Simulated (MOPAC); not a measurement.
# RbF (SMILES [F][Rb]): PM7

Aim: the vertical ionisation energy of RbF at PM7, from 2 runs. 

The calculation is run with MOPAC 23.2.5.

4 further runs of the same task are left out: 4 set aside as unsound or not needed.

### 1 The system as given

The species is RbF (2 atoms), meant as a singlet with charge 0. As SMILES, `[F][Rb]`. The shape was relaxed beforehand at PM7.

Bond lengths: F1–Rb2 1.882 Å.

### 2 The harmonic vibrations at PM7

The input, mol.mop:

```
pm7 force thermo(298,398,100) threads=1 aux(precision=6)
RbF, PM7

F      0.014204 +1    -0.005251 +1     0.154936 +1
Rb     0.018700 +1     0.001713 +1     2.037188 +1
```

The run is started by

```sh
$ mopac mol.mop
```

mol.out, cut to the lines that bear on the results:

```text
MOPAC v23.2.5
PM7 CALCULATION RESULTS
[...]
           Empirical Formula: F Rb  =     2 atoms
      MOLECULAR POINT GROUP   :   C*v
[...]
 DIPOLE           X         Y         Z       TOTAL
 POINT-CHG.     8.743     0.000     0.000     8.743
 HYBRID         0.019    -0.000     0.000     0.019
 SUM            8.762    -0.000     0.000     8.762
          GRADIENT NORM =   0.01822
[...]
          ZERO POINT ENERGY       0.508 KCAL/MOL
[...]
 FREQUENCY           355.55         F 1 -- Rb2        +100.0% (100.0%)    100.0%
[...]
   TEMP. (K)   PARTITION FUNCTION   H.O.F.    ENTHALPY  HEAT CAPACITY ENTROPY
                                   KCAL/MOL   CAL/MOLE    CAL/K/MOL  CAL/K/MOL
 298.00  VIB.     0.1219D+01                   222.6499     1.5635     1.1407
         ROT.     0.6766D+03                   592.1869     1.9872    14.9380
         INT.     0.8248D+03                   814.8368     3.5507    16.0787
         TRA.     0.1032D+28                  1480.4672     4.9680    39.8460
         TOT.                      -93.587    2295.3039     8.5187    55.9247
 298.00  VIB.     0.1219D+01                   222.6499     1.5635     1.1407
         ROT.     0.6766D+03                   592.1869     1.9872    14.9380
[...]
           FORCE CONSTANT IN CARTESIAN COORDINATES (Millidynes/A)
    ATOM   CHEMICAL       X               Y               Z
   NUMBER   SYMBOL  FORCE CONSTANT  FORCE CONSTANT  FORCE CONSTANT
      1       F        1.157701        0.000701        0.000701
      2      Rb        1.157701        0.000701        0.000701
[...]
 * JOB ENDED NORMALLY *
[...]
```

It took 0.04 s on 1 thread of Arm Neoverse V1, shared host.

### 3 The doublet cation: a single-point energy at PM7

The input, frb.mop:

```
PM7 DOUBLET 1SCF DISP CHARGE=1 AUX(PRECISION=9) THREADS=1
energy of FRb

F      0.014204 1    -0.005251 1     0.154936 1
Rb     0.018700 1     0.001713 1     2.037188 1
```

The run is started by

```sh
$ mopac frb.mop
```

frb.out, cut to the lines that bear on the results:

```text
MOPAC v23.2.5
PM7 CALCULATION RESULTS
[...]
           Empirical Formula: F Rb  =     2 atoms
      MOLECULAR POINT GROUP   :   C*v
[...]
     SCF FIELD WAS ACHIEVED
[...]
                              SUM =        138.21747 KCAL/MOL = FINAL HEAT OF FORMATION
          TOTAL ENERGY            =       -462.49246 EV
          ELECTRONIC ENERGY       =       -509.07962 EV
          CORE-CORE REPULSION     =         46.58716 EV
          COSMO AREA              =        179.55 SQUARE ANGSTROMS
          COSMO VOLUME            =        226.24 CUBIC ANGSTROMS
          IONIZATION POTENTIAL    =         19.183426 EV
          ALPHA SOMO LUMO (EV)    =        -19.183 -3.888
          BETA  SOMO LUMO (EV)    =        -23.881 -9.991
          NO. OF ALPHA ELECTRONS  =          4
          NO. OF BETA  ELECTRONS  =          3
          MOLECULAR WEIGHT        =        104.4662         POINT GROUP:  C*v
[...]
                             CARTESIAN COORDINATES
   1    F        0.014204000    -0.005251000     0.154936000
   2   Rb        0.018700000     0.001713000     2.037188000
           Empirical Formula: F Rb  =     2 atoms
      MOLECULAR POINT GROUP   :   C*v
[...]
              NET ATOMIC CHARGES AND DIPOLE CONTRIBUTIONS
  ATOM NO.   TYPE          CHARGE      No. of ELECS.   s-Pop       p-Pop
    1          F           0.014506        6.9855     1.98873     4.99676
    2         Rb           0.985494        0.0145     0.01421     0.00030
 DIPOLE           X         Y         Z       TOTAL
 POINT-CHG.     0.004     0.006     1.513     1.513
 HYBRID         0.000     0.000     0.007     0.007
 SUM            0.004     0.006     1.520     1.520
[...]
                    (S**2)  =    0.750059
[...]
 * JOB ENDED NORMALLY *
[...]
```

Wall time 0.02 s (1 thread of Arm Neoverse V1, shared host).

### 4 Summary of results

At PM7:

```
                                          quantity           value
                     run 2, PM7: heat of formation  -93.6 kcal/mol
                   run 2, PM7: harmonic wavenumber        356 cm⁻¹
                     run 2, PM7: zero-point energy      2.1 kJ/mol
                      doublet cation: total energy    -16.99628 Eh
        doublet cation: HOMO energy (over α and β)       -19.18 eV
        doublet cation: LUMO energy (over α and β)        -9.99 eV
                 doublet cation: heat of formation  138.2 kcal/mol
                              doublet cation: ⟨S²⟩           0.750
vertical ionisation energy (to the doublet cation)       10.052 eV
```

What this shows: Removing an electron at fixed nuclei costs 10.05 eV (232 kcal/mol). The one mode (run 2, PM7) is real, so the shape is a minimum at this level.
